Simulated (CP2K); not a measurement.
# GeH4 (germane): B3LYP/6-31G(d) (spherical functions)

What is the vertical singlet–triplet gap of GeH4 (germane) at B3LYP/6-31G* (spherical functions)? 

Program for the calculation: CP2K 2026.2.

5 further runs of the same task are left out: 5 that didn't finish.

### 1 The structure to begin with

GeH4: 5 atoms, total charge 0, spin state singlet. As SMILES, `[GeH4]`. The shape is that of a PBE0-D4/def2-TZVP optimisation.

Bond lengths: Ge1–H2 1.534 Å, Ge1–H3 1.534 Å, Ge1–H4 1.534 Å, Ge1–H5 1.534 Å. Angles: H2–Ge1–H3 109.5°, H2–Ge1–H4 109.5°, H2–Ge1–H5 109.5°, H3–Ge1–H4 109.5°, H3–Ge1–H5 109.5°, H4–Ge1–H5 109.5°.

### 2 A single-point energy at B3LYP/6-31G(d) (spherical functions)

The input, molecule.inp:

```
&GLOBAL
  PROJECT molecule
  RUN_TYPE ENERGY
  PRINT_LEVEL MEDIUM
&END GLOBAL

&FORCE_EVAL
  METHOD QS
  &DFT
    BASIS_SET_FILE_NAME ./6_31gs.basis
    POTENTIAL_FILE_NAME POTENTIAL
    CHARGE 0
    MULTIPLICITY 1
    &QS
      METHOD GAPW
      EPS_DEFAULT 1.0E-10
    &END QS
    &MGRID
      CUTOFF 280
      REL_CUTOFF 50
      NGRIDS 4
    &END MGRID
    &POISSON
      PERIODIC NONE
      POISSON_SOLVER MULTIPOLE
    &END POISSON
    &SCF
      SCF_GUESS ATOMIC
      EPS_SCF 1.0E-06
      MAX_SCF 40
      &OT ON
        MINIMIZER CG
        PRECONDITIONER FULL_ALL
      &END OT
      &OUTER_SCF
        EPS_SCF 1.0E-06
        MAX_SCF 8
      &END OUTER_SCF
    &END SCF
    &XC
      &XC_FUNCTIONAL
        &HYB_GGA_XC_B3LYP
        &END HYB_GGA_XC_B3LYP
      &END XC_FUNCTIONAL
      &HF
        FRACTION 0.2
        &SCREENING
          EPS_SCHWARZ 1.0E-10
          SCREEN_ON_INITIAL_P F
        &END SCREENING
        &INTERACTION_POTENTIAL
          POTENTIAL_TYPE COULOMB
        &END INTERACTION_POTENTIAL
        &MEMORY
          MAX_MEMORY 1050
        &END MEMORY
      &END HF
    &END XC
    &PRINT
      &MOMENTS
        PERIODIC F
        REFERENCE COM
        MAX_MOMENT 1
      &END MOMENTS
      &MO_CUBES
        NLUMO 3
        NHOMO -1
        WRITE_CUBE F
      &END MO_CUBES
      &LOWDIN ON
      &END LOWDIN
      &HIRSHFELD OFF
      &END HIRSHFELD
    &END PRINT
  &END DFT
  &SUBSYS
    &CELL
      ABC [angstrom] 9.4 9.2 9.2
      PERIODIC NONE
    &END CELL
    &COORD
      Ge     0.000100     0.000100     0.000000
      H      1.148100    -0.756300     0.680600
      H     -1.238800    -0.030000     0.904200
      H     -0.329200    -0.669100    -1.340600
      H      0.419800     1.455400    -0.244100
    &END COORD
    &TOPOLOGY
      &CENTER_COORDINATES
      &END CENTER_COORDINATES
    &END TOPOLOGY
    &KIND Ge
      BASIS_SET 6-31Gs
      POTENTIAL ALL
      LEBEDEV_GRID 194
      RADIAL_GRID 100
    &END KIND
    &KIND H
      BASIS_SET 6-31Gs
      POTENTIAL ALL
      LEBEDEV_GRID 194
      RADIAL_GRID 100
    &END KIND
  &END SUBSYS
&END FORCE_EVAL
```

Run with:

```bash
$ OMP_NUM_THREADS=1 cp2k.psmp -i molecule.inp -o molecule.out
```

Output:

```text
CP2K| version string:                                       CP2K version 2026.2
[...]
 GLOBAL| Method name                                                        CP2K
[...]
 GLOBAL| Run type                                                         ENERGY
[...]
 DFT| Spin restricted Kohn-Sham (RKS) calculation                            RKS
 DFT| Multiplicity                                                             1
[...]
 DFT| Charge                                                                   0
[...]
 FUNCTIONAL| HYB_GGA_XC_B3LYP:
[...]
 QS| Method:                                                                GAPW
[...]
 QS| Density cutoff [a.u.]:                                                140.0
[...]
 QS| Relative density cutoff [a.u.]:                                        25.0
[...]
                             - Atoms:                                          5
[...]
                             - Spherical basis functions:                     40
[...]
 Number of electrons:                                                         36
[...]
     1 OT CG       0.15E+00    3.7     0.65775421     -2046.1870714652 -2.05E+03
[...]
     3 OT CG       0.21E+00    1.4     0.00000045     -2079.1490311146 -1.14E-09
  *** SCF run converged in     3 steps ***
[...]
  Overlap energy of the core charge distribution:               0.00002117152383
  Self energy of the core charge distribution:               -540.57720468075763
  Core Hamiltonian energy:                                  -1701.75916170315031
  Hartree energy:                                             124.93379849400516
  Exchange-correlation energy:                                -12.42362349771729
  Hartree-Fock Exchange energy:                               -15.74515095069145
[...]
                     Mulliken Population Analysis
 #  Atom  Element  Kind  Atomic population                           Net charge
       1     Ge       1         32.148181                             -0.148181
       2     H        2          0.963135                              0.036865
       3     H        2          0.963044                              0.036956
       4     H        2          0.963014                              0.036986
       5     H        2          0.962626                              0.037374
 # Total charge                             36.000000                  0.000000
[...]
  Dipole moment [Debye]
    X=  0.2717742E-03 Y=  0.4747275E-02 Z= -0.1837739E-02  Total=      0.0050978
[...]
 HOMO - LUMO gap [eV] :   10.948752
 ENERGY| Total FORCE_EVAL ( QS ) energy [hartree]          -2079.149031114610807
[...]
```

Wall time 98 s (1 thread of Arm Neoverse V1, shared host); peak memory 0.48 GiB.

### 3 The triplet

The input, molecule.xyz:

```xyz
5

Ge     0.000100     0.000100     0.000000
H      1.148100    -0.756300     0.680600
H     -1.238800    -0.030000     0.904200
H     -0.329200    -0.669100    -1.340600
H      0.419800     1.455400    -0.244100
```

The input, qs.inp:

```
&GLOBAL
  PROJECT qs
  RUN_TYPE ENERGY
  PRINT_LEVEL MEDIUM
&END GLOBAL

&FORCE_EVAL
  METHOD QUICKSTEP
  &DFT
    BASIS_SET_FILE_NAME ./6_31gs.basis
    POTENTIAL_FILE_NAME POTENTIAL
    MULTIPLICITY 3
    LSD T
    &QS
      METHOD GAPW
      EPS_DEFAULT 1.0E-10
    &END QS
    &MGRID
      CUTOFF 280
      REL_CUTOFF 50
      NGRIDS 4
    &END MGRID
    # isolated system
    &POISSON
      PERIODIC NONE
      POISSON_SOLVER MULTIPOLE
    &END POISSON
    # self-consistent field
    &SCF
      SCF_GUESS ATOMIC
      EPS_SCF 1.0E-06
      MAX_SCF 50
      &OT
        MINIMIZER DIIS
        PRECONDITIONER FULL_ALL
      &END OT
      &OUTER_SCF
        EPS_SCF 1.0E-06
        MAX_SCF 8
      &END OUTER_SCF
    &END SCF
    &XC
      &XC_FUNCTIONAL
        &HYB_GGA_XC_B3LYP
        &END HYB_GGA_XC_B3LYP
      &END XC_FUNCTIONAL
      # exact exchange
      &HF
        FRACTION 0.2
        &SCREENING
          EPS_SCHWARZ 1.0E-10
        &END SCREENING
        &MEMORY
          MAX_MEMORY 1050
        &END MEMORY
      &END HF
    &END XC
    # extra output
    &PRINT
      &MOMENTS
        PERIODIC F
        REFERENCE COM
        MAX_MOMENT 1
      &END MOMENTS
      &MO_CUBES
        NLUMO 5
        NHOMO -1
        WRITE_CUBE F
      &END MO_CUBES
      &LOWDIN ON
      &END LOWDIN
      &HIRSHFELD OFF
      &END HIRSHFELD
    &END PRINT
  &END DFT
  &SUBSYS
    # box in angstrom
    &CELL
      ABC 9.4 9.2 9.2
      PERIODIC NONE
    &END CELL
    &TOPOLOGY
      COORD_FILE_NAME molecule.xyz
      COORD_FILE_FORMAT XYZ
      &CENTER_COORDINATES
      &END CENTER_COORDINATES
    &END TOPOLOGY
    &KIND Ge
      BASIS_SET 6-31Gs
      POTENTIAL ALL
      LEBEDEV_GRID 194
      RADIAL_GRID 100
    &END KIND
    &KIND H
      BASIS_SET 6-31Gs
      POTENTIAL ALL
      LEBEDEV_GRID 194
      RADIAL_GRID 100
    &END KIND
  &END SUBSYS
&END FORCE_EVAL
```

Run with:

```bash
$ OMP_NUM_THREADS=1 cp2k.psmp -i qs.inp -o qs.out
```

Output:

```text
CP2K| version string:                                       CP2K version 2026.2
[...]
 GLOBAL| Method name                                                        CP2K
[...]
 GLOBAL| Run type                                                         ENERGY
[...]
 DFT| Spin unrestricted (spin-polarized) Kohn-Sham calculation               UKS
 DFT| Multiplicity                                                             3
[...]
 DFT| Charge                                                                   0
[...]
 FUNCTIONAL| HYB_GGA_XC_B3LYP:
[...]
 QS| Method:                                                                GAPW
[...]
 QS| Density cutoff [a.u.]:                                                140.0
[...]
 QS| Relative density cutoff [a.u.]:                                        25.0
[...]
                             - Atoms:                                          5
[...]
                             - Spherical basis functions:                     40
[...]
 Number of electrons:                                                         19
[...]
     1 OT DIIS     0.15E+00    4.5     0.36957165     -2034.9304578455 -2.03E+03
[...]
    31 OT DIIS     0.15E+00    2.3     0.00000069     -2078.8267981952  2.51E-09
  *** SCF run converged in    31 steps ***
[...]
  Overlap energy of the core charge distribution:               0.00002117152383
  Self energy of the core charge distribution:               -540.57720468075763
  Core Hamiltonian energy:                                  -1701.55772236626126
  Hartree energy:                                             125.00364740240195
  Exchange-correlation energy:                                -12.41586887390689
  Hartree-Fock Exchange energy:                               -15.73816548072864
[...]
                     Mulliken Population Analysis
 #  Atom  Element  Kind  Atomic population (alpha,beta) Net charge  Spin moment
       1     Ge       1        16.776644    15.665636    -0.442280     1.111008
       2     H        2         0.459635     0.429731     0.110634     0.029903
       3     H        2         0.459505     0.429472     0.111023     0.030033
       4     H        2         0.844894     0.045500     0.109606     0.799395
       5     H        2         0.459322     0.429661     0.111017     0.029661
 # Total charge and spin       19.000000    17.000000     0.000000     2.000000
[...]
  Dipole moment [Debye]
    X= -0.5177448E+00 Y= -0.1040963E+01 Z= -0.2103016E+01  Total=      2.4029858
[...]
 HOMO - LUMO gap [eV] :    2.120253
 ENERGY| Total FORCE_EVAL ( QS ) energy [hartree]          -2078.826798195233096
[...]
```

Wall time 3.2 min (1 thread of Arm Neoverse V1, shared host); peak memory 0.58 GiB.

### 4 What came out

Level: B3LYP/6-31G* (spherical functions).

| quantity | value |
| --- | --- |
| singlet: total energy | -2079.14903 Eh |
| singlet: dipole moment | 0.01 D |
| singlet: HOMO energy | -9.38 eV |
| singlet: LUMO energy | 1.57 eV |
| singlet: HOMO–LUMO gap | 10.95 eV |
| triplet: total energy | -2078.82680 Eh |
| triplet: dipole moment | 2.40 D |
| triplet: HOMO energy (highest over α and β) | -1.09 eV |
| triplet: ⟨S²⟩ | 2.001 |
| vertical energy of the triplet above the singlet | 8.768 eV |

What this shows: At this shape the triplet lies 8.77 eV (202 kcal/mol) above the singlet.
